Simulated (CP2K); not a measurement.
**C2H6GeOS (SMILES [OH][GeH]1[CH2]S[CH2]1) at MNDO**

What is the vertical electron affinity of C2H6GeOS at MNDO? 

Program for the calculation: CP2K 2026.2.

3 further runs of the same task are left out: 1 that didn't finish, 2 set aside as unsound or not needed.

### 1 The system as given

C2H6GeOS: 11 atoms, total charge 0, spin state singlet. SMILES: `[OH][GeH]1[CH2]S[CH2]1`. The shape comes from a force field and isn't a relaxed structure. This is one conformer, not always the lowest.

Bond lengths: O1–Ge2 1.725 Å, Ge2–C3 1.935 Å, C3–S4 1.815 Å, Ge2–C5 1.947 Å, S4–C5 1.788 Å, O1–H6 1.017 Å, Ge2–H7 1.580 Å, C3–H8 1.048 Å, C3–H9 1.157 Å, C5–H10 1.089 Å, C5–H11 1.083 Å. Some angles: O1–Ge2–C3 111.3°, O1–Ge2–C5 112.8°, C3–Ge2–C5 77.9°, Ge2–C3–S4 98.1°, C3–S4–C5 85.3°, Ge2–C5–S4 98.6°, O1–Ge2–H7 116.2°, C3–Ge2–H7 117.2°, C5–Ge2–H7 115.7°, Ge2–O1–H6 108.2°.

### 2 The energy at MNDO

File calc.inp:

```
&GLOBAL
   PROJECT calc
   RUN_TYPE ENERGY
   PRINT_LEVEL MEDIUM
&END GLOBAL

&FORCE_EVAL
   METHOD QUICKSTEP
   &DFT
      &QS
         METHOD MNDO
         EPS_DEFAULT 1.0E-10
         &SE
            &COULOMB
               CUTOFF [angstrom] 50
               RC_RANGE [angstrom] 0
            &END COULOMB
            &EXCHANGE
               CUTOFF [angstrom] 50
               RC_RANGE [angstrom] 0
            &END EXCHANGE
         &END SE
      &END QS
      &POISSON
         PERIODIC NONE
         POISSON_SOLVER ANALYTIC
      &END POISSON
      &SCF
         SCF_GUESS ATOMIC
         EPS_SCF 1.0E-07
         MAX_SCF 100
         ADDED_MOS 2
         &DIAGONALIZATION
            ALGORITHM STANDARD
         &END DIAGONALIZATION
         &MIXING
            METHOD DIRECT_P_MIXING
            ALPHA 0.4
         &END MIXING
      &END SCF
      &PRINT
         &MOMENTS
            PERIODIC F
            REFERENCE COM
            MAX_MOMENT 1
         &END MOMENTS
         &MO ON
            ENERGIES T
            OCCUPATION_NUMBERS T
            NDIGITS 6
            &EACH
               QS_SCF 0
            &END EACH
            ADD_LAST NUMERIC
         &END MO
         &HIRSHFELD OFF
         &END HIRSHFELD
      &END PRINT
   &END DFT
   &SUBSYS
      &CELL
         ABC 11.5 11.7 11.5
         PERIODIC NONE
      &END CELL
      &COORD
         O     -0.710100     1.935600     0.661900
         Ge     0.450200     0.677300     0.446400
         C     -0.320100    -1.060600     0.807900
         S     -0.260300    -1.722600    -0.880900
         C      0.380700    -0.115300    -1.330500
         H     -1.583100     1.639300     0.232000
         H      1.897300     0.957300     1.016100
         H     -1.270100    -0.966200     1.241200
         H      0.396000    -1.640600     1.507900
         H     -0.299000     0.461000    -1.957300
         H      1.383800    -0.222100    -1.724200
      &END COORD
      &TOPOLOGY
         &CENTER_COORDINATES
         &END CENTER_COORDINATES
      &END TOPOLOGY
   &END SUBSYS
&END FORCE_EVAL
```

Run with:

```console
$ OMP_NUM_THREADS=1 cp2k.psmp calc.inp > calc.out
```

The log of the run:

```text
CP2K| version string:                                       CP2K version 2026.2
[...]
 GLOBAL| Method name                                                        CP2K
[...]
 GLOBAL| Run type                                                         ENERGY
[...]
                             - Atoms:                                         11
[...]
                             - Spherical basis functions:                     26
[...]
 Number of electrons:                                                         30
[...]
     1 P_Mix/Diag. 0.40E+00    0.0     0.79248235       -28.7353283374 -2.87E+01
[...]
    22 DIIS/Diag.  0.12E-07    0.0     0.00000006       -35.7064413117 -3.55E-14
  *** SCF run converged in    22 steps ***
  Core-core repulsion energy [eV]:                           2107.27527005664933
  Core Hamiltonian energy [eV]:                             -1564.74911322725279
  Two-electron integral energy [eV]:                        -3028.29567502478767
  Electronic energy [eV]:                                   -3078.89695073964685
  Total energy [eV]:                                         -971.62168068299763
  Atomic reference energy [eV]:                               970.28901444816813
  Heat of formation [kcal/mol]:                               -30.73201588713385
[...]
 SE_DIPOLE| Moment [Debye]         -0.51114413      -1.60190832      -0.85660719
 SE_DIPOLE| Derivative [a.u.]       0.00000000       0.00000000       0.00000000
 ENERGY| Total FORCE_EVAL ( QS ) energy [hartree]            -35.706441311653307
[...]
```

Run time: 0.42 s. Hardware: 1 thread of Arm Neoverse N1, shared host; peak memory 0.14 GiB.

### 3 The doublet anion, same level

File job.inp:

```
&GLOBAL
    PROJECT job
    RUN_TYPE ENERGY
    PRINT_LEVEL MEDIUM
&END GLOBAL

&FORCE_EVAL
    METHOD QUICKSTEP
    &DFT
        CHARGE -1
        MULTIPLICITY 2
        LSD T
        &QS
            METHOD MNDO
            EPS_DEFAULT 1.0E-10
            &SE
                &COULOMB
                    CUTOFF [angstrom] 50
                    RC_RANGE [angstrom] 0
                &END COULOMB
                &EXCHANGE
                    CUTOFF [angstrom] 50
                    RC_RANGE [angstrom] 0
                &END EXCHANGE
            &END SE
        &END QS
        &POISSON
            PERIODIC NONE
            POISSON_SOLVER ANALYTIC
        &END POISSON
        ! self-consistent field
        &SCF
            SCF_GUESS ATOMIC
            EPS_SCF 1.0E-07
            MAX_SCF 50
            &OT
                MINIMIZER DIIS
                PRECONDITIONER FULL_ALL
            &END OT
            &OUTER_SCF
                EPS_SCF 1.0E-07
                MAX_SCF 8
            &END OUTER_SCF
        &END SCF
        ! extra output
        &PRINT
            &MOMENTS
                PERIODIC F
                REFERENCE COM
                MAX_MOMENT 1
            &END MOMENTS
            &MO_CUBES
                NLUMO 1
                NHOMO -1
                WRITE_CUBE F
            &END MO_CUBES
            &HIRSHFELD OFF
            &END HIRSHFELD
        &END PRINT
    &END DFT
    &SUBSYS
        &CELL
            ABC 11.5 11.7 11.5
            PERIODIC NONE
        &END CELL
        &COORD
            O     -0.710100     1.935600     0.661900
            Ge     0.450200     0.677300     0.446400
            C     -0.320100    -1.060600     0.807900
            S     -0.260300    -1.722600    -0.880900
            C      0.380700    -0.115300    -1.330500
            H     -1.583100     1.639300     0.232000
            H      1.897300     0.957300     1.016100
            H     -1.270100    -0.966200     1.241200
            H      0.396000    -1.640600     1.507900
            H     -0.299000     0.461000    -1.957300
            H      1.383800    -0.222100    -1.724200
        &END COORD
        &TOPOLOGY
            &CENTER_COORDINATES
            &END CENTER_COORDINATES
        &END TOPOLOGY
    &END SUBSYS
&END FORCE_EVAL
```

Run with:

```console
$ OMP_NUM_THREADS=1 cp2k.psmp -i job.inp > job.out 2>&1
```

The log of the run:

```text
CP2K| version string:                                       CP2K version 2026.2
[...]
 GLOBAL| Method name                                                        CP2K
[...]
 GLOBAL| Run type                                                         ENERGY
[...]
                             - Atoms:                                         11
[...]
                             - Spherical basis functions:                     26
[...]
 Number of electrons:                                                         16
[...]
     1 OT DIIS     0.15E+00    0.0     0.21101902       -29.7577913828 -2.98E+01
[...]
    42 OT DIIS     0.15E+00    0.0     0.00000006       -35.6860240621 -3.22E-11
  *** SCF run converged in    42 steps ***
  Core-core repulsion energy [eV]:                           2107.27527005664933
  Core Hamiltonian energy [eV]:                             -1587.39562926498661
  Two-electron integral energy [eV]:                        -2981.89147972078263
  Electronic energy [eV]:                                   -3078.34136912537815
  Total energy [eV]:                                         -971.06609906872882
  Atomic reference energy [eV]:                               970.28901444816813
  Heat of formation [kcal/mol]:                               -17.91999848166988
[...]
 SE_DIPOLE| Moment [Debye]          3.00495025       0.87888837       1.41106241
 SE_DIPOLE| Derivative [a.u.]       0.00000000       0.00000000       0.00000000
 *** WARNING in qs_scf_post_se.F:140 :: Printing of MO cube files not ***
 *** implemented for Semi-Empirical method.                           ***
 ENERGY| Total FORCE_EVAL ( QS ) energy [hartree]            -35.686024062122833
[...]
```

It took 2.4 s on 1 thread of Arm Neoverse N1, shared host; peak memory 0.14 GiB.

### 4 Outcome

At MNDO:

| quantity | value |
| --- | --- |
| singlet C2H6GeOS: total energy | -35.70644 Eh |
| singlet C2H6GeOS: dipole moment | 1.89 D |
| singlet C2H6GeOS: HOMO energy | -9.21 eV |
| singlet C2H6GeOS: LUMO energy | 0.98 eV |
| singlet C2H6GeOS: HOMO–LUMO gap | 10.19 eV |
| singlet C2H6GeOS: heat of formation | -30.7 kcal/mol |
| doublet anion: total energy | -35.68602 Eh |
| doublet anion: heat of formation | -17.9 kcal/mol |
| vertical electron affinity (to the doublet anion) | -0.556 eV |

What this shows: The anion lies 0.56 eV (53.6 kJ/mol) above the neutral: the electron isn't bound at this level.
